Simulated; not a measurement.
# BrCl2FSi: ladder of methods at one geometry in Python

How do the methods compare on BrCl2FSi, in result and in cost? Aim: a ladder of methods at one geometry, for BrCl2FSi, run from a script. SMILES: F[Si](Cl)(Cl)Br.

Computed with an electronic-structure code through its Python package. The levels of theory stand in the script.

**1. Starting point**

Bond lengths: F1–Si2 1.663 Å, Si2–Cl3 2.062 Å, Si2–Cl4 2.013 Å, Si2–Br5 2.210 Å. Angles: F1–Si2–Cl3 111.6°, F1–Si2–Cl4 108.4°, F1–Si2–Br5 110.0°, Cl3–Si2–Cl4 107.4°, Cl3–Si2–Br5 110.6°, Cl4–Si2–Br5 108.7°.

The script holds or builds the structure itself.

**2. The script**

File brcl2fsi.py:

```python
'''BrCl2FSi at several levels of theory.'''

from pathlib import Path

import dft
from ase import Atoms
import numpy as np


def main() -> None:
    atoms = Atoms(['F', 'Si', 'Cl', 'Cl', 'Br'], positions=[
        [1.1182, -0.9567, 0.9848],
        [0.0533, -0.0741, 0.0611],
        [-1.6272, 0.4507, 1.1337],
        [-0.5513, -1.2181, -1.4813],
        [1.0569, 1.7247, -0.7398],
    ])
    brcl2fsi = dft.Crystal.molecule_from_ase(atoms)

    model = brcl2fsi.calculation().basis(gaussian='def2-SVP')

    print('functional    E (Ha)        dipole (D)   HOMO (eV)  LUMO (eV)')
    for name in ['pbe', 'hse06', 'pbe0', 'cam_b3lyp', 'lda']:
        rep = model.functional(name).forces().orbitals().run(threads=1, runs_dir='runs').report
        lines = Path(rep['orbitals_path']).read_text().splitlines()
        field_of = lambda key: [line.split('=')[1].strip() for line in lines if line.startswith(key)]
        orbitals = [(27.211386 * float(e), s, float(n)) for e, s, n in zip(field_of('Ene='), field_of('Spin='), field_of('Occup='))]
        homo = max(e for e, _, n in orbitals if n > 0.5)
        lumo = min(e for e, _, n in orbitals if n < 0.5)
        dipole = 4.803205 * np.linalg.norm(rep['charge_distribution']['dipole_moment_e_ang'])
        print(f'{name:10s} {rep["free_energy_ev"] / 27.211386246:14.6f} {dipole:9.3f} {homo:11.3f} {lumo:10.3f}')


if __name__ == '__main__':
    main()
```

**3. The calls as engine input**

The engine receives this input (first run):

```yaml
crystal:
  periodic: [false, false, false]
  atoms:
    - { symbol: F, position_ang: [1.1182, -0.9567, 0.9848] }
    - { symbol: Si, position_ang: [0.0533, -0.0741, 0.0611] }
    - { symbol: Cl, position_ang: [-1.6272, 0.4507, 1.1337] }
    - { symbol: Cl, position_ang: [-0.5513, -1.2181, -1.4813] }
    - { symbol: Br, position_ang: [1.0569, 1.7247, -0.7398] }
basis:
  gaussian:
    orbitals: def2-SVP
hamiltonian:
  xc: pbe
output:
  orbitals: {}
  forces: true
```

**4. Launch**

Launch:

```console
$ python brcl2fsi.py
```

Output:

```text
functional    E (Ha)        dipole (D)   HOMO (eV)  LUMO (eV)
pbe          -3882.321541     0.654      -7.672     -1.846
hse06        -3882.492947     0.723      -8.711     -1.304
pbe0         -3882.513582     0.723      -9.113     -0.925
cam_b3lyp    -3883.455771     0.714     -10.345      0.313
lda          -3875.008065     0.702      -7.781     -2.077
```

It took 17 s on 1 thread of Arm Neoverse V2, shared host; peak memory 0.34 GiB.

**5. Inputs of later runs**

The engine's inputs for some of the other runs:

Run 2, against run 1:

```diff
@@ -13 +13 @@
-  xc: pbe
+  xc: hse06
```

Run 3, against run 1:

```diff
@@ -13 +13 @@
-  xc: pbe
+  xc: pbe0
```

Run 5, against run 1:

```diff
@@ -13 +13 @@
-  xc: pbe
+  xc: lda
```

**6. What each run gave**

One row for each of the 5 runs:

| run | functional | energy (eV) | SCF cycles | CPU time (s) |
| --- | --- | --- | --- | --- |
| 1 | pbe | -105643.3510 | 16 | 2.5 |
| 2 | hse06 | -105648.0152 | 15 | 4.5 |
| 3 | pbe0 | -105648.5767 | 15 | 4 |
| 4 | cam_b3lyp | -105674.2150 | 15 | 4.5 |
| 5 | lda | -105444.3412 | 16 | 1.5 |

Totals under unlike functionals or potentials can't be compared directly.

The fields below are those of run 1.

**7. The molecule's orbitals and density**

Orbitals, density, ELF and potential are computed afterwards from the orbital file.

Frontier orbitals at PBE/def2-SVP, with the share of their density that lies nearest to each atom:

| orbital | energy (eV) | lies on |
| --- | --- | --- |
| HOMO | -7.67 | Br5 68 %; Cl3, Cl4 about 15 % each |
| LUMO | -1.85 | Si2 35 %; Br5 26 %; Cl3 18 % |

ELF in a plane through or near 2 of the atoms.

Ten even steps from '0' (0.00) to '9' (0.89):
```
0000000000000000000000000000
0000000000000000000000000000
0000000012332100000000000000
0000001345776520000000000000
0000013679999740002332100000
0000035896469840015665420000
0000047982747740158998732000
0000057995348742478778853100
0000036899898545773554774100
0000012444563115874773674200
0000000000344214776447974200
0000000135789864348999853100
0000001578875884103677631000
0000002689633796200233200000
0000001689964897400000000000
0000000467999996410000000000
0000000135677764200000000000
0000000001333320000000000000
0000000000000000000000000000
0000000000000000000000000000
```
The map spans 9.4 Å across and 8.5 Å up, centred on the molecule. Atoms in the plane (x, y in Å): Cl3 (-1.2, 1.6), Br5 (2.1, 0.4).

On the surface of density 0.002 e/bohr³ the electrostatic potential runs from -0.55 V near F1 to 1.18 V near Si2.

**8. Results**

| quantity | value |
| --- | --- |
| runs compared | 5 |
| HOMO-LUMO gap of the mean field (PBE/def2-SVP) | 5.83 eV |

What this shows: All 5 runs converged (15 to 16 cycles). The geometry is a force-field or estimated start, not a minimum of this method, and the basis set is short of its limit. A lower total doesn't mark the better method: functionals have no common bound, and MP2 and coupled cluster aren't variational. Levels such as HOMO and LUMO are orbital energies: with these approximate functionals they aren't the ionisation energy and electron affinity, and their gap isn't the fundamental gap. hse06 follows the composition of plane-wave codes, whose totals differ by tens of mHa, up to about 0.1 Ha, from the form usual in Gaussian-basis programs (wpbeh).
